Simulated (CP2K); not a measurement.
**CH5Ge (SMILES [CH3][GeH2]): GFN2-xTB**

Aim: the vertical ionisation energy of CH5Ge at GFN2-xTB, from 2 runs. 

The calculation is run with CP2K 2026.2.

6 further runs of the same task are left out: 1 that didn't finish, 5 set aside as unsound or not needed. Runs told in other sessions of the task aren't counted.

**1. The structure to begin with**

CH5Ge has 7 atoms, charge 0, and is taken as a doublet. SMILES: `[CH3][GeH2]`. Geometry: relaxed at PBE0-D4/def2-TZVP.

Bond lengths: C1–Ge2 1.960 Å, C1–H3 1.089 Å, C1–H4 1.090 Å, C1–H5 1.093 Å, Ge2–H6 1.546 Å, Ge2–H7 1.546 Å. Angles: C1–Ge2–H6 111.3°, C1–Ge2–H7 111.3°, Ge2–C1–H3 110.3°, Ge2–C1–H4 110.3°, Ge2–C1–H5 109.7°, H6–Ge2–H7 109.5°, H3–C1–H4 109.0°, H3–C1–H5 108.8°, H4–C1–H5 108.8°.

**2. A single-point energy at GFN2-xTB**

File molecule.pdb:

```
HETATM    1 C    MOL A   1      -0.248  -0.809  -0.206  1.00  0.00           C
HETATM    2 Ge   MOL A   1       0.396   0.825   0.663  1.00  0.00          GE
HETATM    3 H    MOL A   1      -1.153  -1.166   0.284  1.00  0.00           H
HETATM    4 H    MOL A   1       0.513  -1.588  -0.157  1.00  0.00           H
HETATM    5 H    MOL A   1      -0.473  -0.603  -1.256  1.00  0.00           H
HETATM    6 H    MOL A   1      -0.673   1.941   0.621  1.00  0.00           H
HETATM    7 H    MOL A   1       1.699   1.334   0.005  1.00  0.00           H
END
```

File molecule.inp:

```
&FORCE_EVAL
 METHOD QUICKSTEP
 &DFT
  CHARGE 0
  MULTIPLICITY 2
  UKS T
  &QS
   METHOD XTB
   EPS_DEFAULT 1.0E-10
   &XTB
    GFN_TYPE TBLITE
    &TBLITE
     METHOD GFN2
    &END
    CHECK_ATOMIC_CHARGES F
   &END
  &END
  # isolated system
  &POISSON
   PERIODIC NONE
   POISSON_SOLVER ANALYTIC
  &END
  # self-consistent field
  &SCF
   SCF_GUESS ATOMIC
   EPS_SCF 1.0E-07
   MAX_SCF 150
   ADDED_MOS 4
   &DIAGONALIZATION
    ALGORITHM STANDARD
   &END
   &MIXING
    METHOD DIRECT_P_MIXING
    ALPHA 0.4
   &END
   &SMEAR ON
    METHOD FERMI_DIRAC
    ELECTRONIC_TEMPERATURE [K] 300
    FIXED_MAGNETIC_MOMENT 1.0
   &END
  &END
  &PRINT
   &MOMENTS
    PERIODIC F
    REFERENCE COM
    MAX_MOMENT 1
   &END
   &MO ON
    ENERGIES T
    OCCUPATION_NUMBERS T
    NDIGITS 6
    &EACH
     QS_SCF 0
    &END
    ADD_LAST NUMERIC
   &END
   &HIRSHFELD OFF
   &END
  &END
 &END
 # structure
 &SUBSYS
  # box in angstrom
  &CELL
   ABC [angstrom] 14.9 15.5 13.9
   PERIODIC NONE
  &END
  &TOPOLOGY
   COORD_FILE_NAME molecule.pdb
   COORD_FILE_FORMAT PDB
   CONN_FILE_FORMAT OFF
   &CENTER_COORDINATES
   &END
  &END
 &END
&END
&GLOBAL
 PROJECT molecule
 RUN_TYPE ENERGY
 PRINT_LEVEL MEDIUM
&END
```

Command:

```sh
$ OMP_NUM_THREADS=1 cp2k.psmp -i molecule.inp > molecule.out 2>&1
```

Standard output:

```text
CP2K| version string:                                       CP2K version 2026.2
[...]
 GLOBAL| Method name                                                        CP2K
[...]
 GLOBAL| Run type                                                         ENERGY
[...]
                             - Atoms:                                          7
[...]
                             - Spherical basis functions:                     18
[...]
 Number of electrons:                                                          7
[...]
  *** SCF run converged in    13 steps ***
[...]
  Fermi energy:                                                -0.23749851067805
[...]
 TB_DIPOLE| Moment [Debye]         -0.09626542      -0.46786275       0.09109751
 TB_DIPOLE| Derivative [a.u.]       0.00000000       0.00000000       0.00000000
[...]
 ENERGY| Total FORCE_EVAL ( QS ) energy [hartree]             -6.551829613556888
[...]
```

It took 0.22 s on 1 thread of Arm Neoverse V2, shared host.

**3. The singlet cation at the same level**

molecule.pdb is that of step 2.

File job.inp:

```
&FORCE_EVAL
  METHOD QS
  &DFT
    CHARGE 1
    MULTIPLICITY 1
    # Quickstep
    &QS
      METHOD XTB
      EPS_DEFAULT 1.0E-10
      &XTB
        GFN_TYPE TBLITE
        &TBLITE
          METHOD GFN2
        &END
        CHECK_ATOMIC_CHARGES F
      &END
    &END
    &POISSON
      PERIODIC NONE
      POISSON_SOLVER ANALYTIC
    &END
    # SCF settings
    &SCF
      SCF_GUESS ATOMIC
      EPS_SCF 1.0E-07
      MAX_SCF 150
      ADDED_MOS 4
      &DIAGONALIZATION
        ALGORITHM STANDARD
      &END
      &MIXING
        METHOD DIRECT_P_MIXING
        ALPHA 0.4
      &END
      &SMEAR ON
        METHOD FERMI_DIRAC
        ELECTRONIC_TEMPERATURE [K] 300
      &END
    &END
    &PRINT
      &MOMENTS
        PERIODIC F
        REFERENCE COM
        MAX_MOMENT 1
      &END
      &MO ON
        ENERGIES T
        OCCUPATION_NUMBERS T
        NDIGITS 6
        &EACH
          QS_SCF 0
        &END
        ADD_LAST NUMERIC
      &END
      &HIRSHFELD OFF
      &END
    &END
  &END
  # atoms, cell and kinds
  &SUBSYS
    &CELL
      ABC [angstrom] 14.9 15.5 13.9
      PERIODIC NONE
    &END
    &TOPOLOGY
      COORD_FILE_NAME molecule.pdb
      COORD_FILE_FORMAT PDB
      CONN_FILE_FORMAT OFF
      &CENTER_COORDINATES
      &END
    &END
  &END
&END
&GLOBAL
  PROJECT_NAME job
  RUN_TYPE ENERGY
  PRINT_LEVEL MEDIUM
&END
```

Command:

```sh
$ OMP_NUM_THREADS=1 cp2k.psmp job.inp > job.out
```

Standard output:

```text
CP2K| version string:                                       CP2K version 2026.2
[...]
 GLOBAL| Method name                                                        CP2K
[...]
 GLOBAL| Run type                                                         ENERGY
[...]
                             - Atoms:                                          7
[...]
                             - Spherical basis functions:                     18
[...]
 Number of electrons:                                                         12
[...]
  *** SCF run converged in    19 steps ***
[...]
  Fermi energy:                                                -0.60198968573741
[...]
 TB_DIPOLE| Moment [Debye]         -0.73369189      -1.13796582      -1.70553799
 TB_DIPOLE| Derivative [a.u.]       0.00000000       0.00000000       0.00000000
[...]
 ENERGY| Total FORCE_EVAL ( QS ) energy [hartree]             -6.107242294354721
[...]
```

Wall time 0.22 s (1 thread of Arm Neoverse V2, shared host).

**4. What came out**

At GFN2-xTB:

| quantity | value |
| --- | --- |
| doublet CH5Ge: total energy | -6.55183 Eh |
| doublet CH5Ge: dipole moment (from atomic charges alone) | 0.49 D |
| doublet CH5Ge: HOMO energy (highest over α and β) | -8.73 eV |
| doublet CH5Ge: LUMO energy (lowest over α and β) | -8.24 eV |
| doublet CH5Ge: dispersion energy | -6.48 kJ/mol |
| singlet cation: total energy | -6.10724 Eh |
| singlet cation: HOMO energy | -18.09 eV |
| singlet cation: LUMO energy | -15.47 eV |
| singlet cation: HOMO–LUMO gap | 2.62 eV |
| singlet cation: dispersion energy | -4.43 kJ/mol |
| vertical ionisation energy (to the singlet cation) | 12.098 eV |

**Reading.** Removing an electron at fixed nuclei costs 12.10 eV (279 kcal/mol). Only the singlet of the ionised species was computed; a triplet could lie lower. xTB total energies overstate such differences by several eV unless an empirical shift is taken off; none is applied here. The dipole (doublet CH5Ge) comes from point charges on the atoms alone, without atomic dipoles, so it is partial.
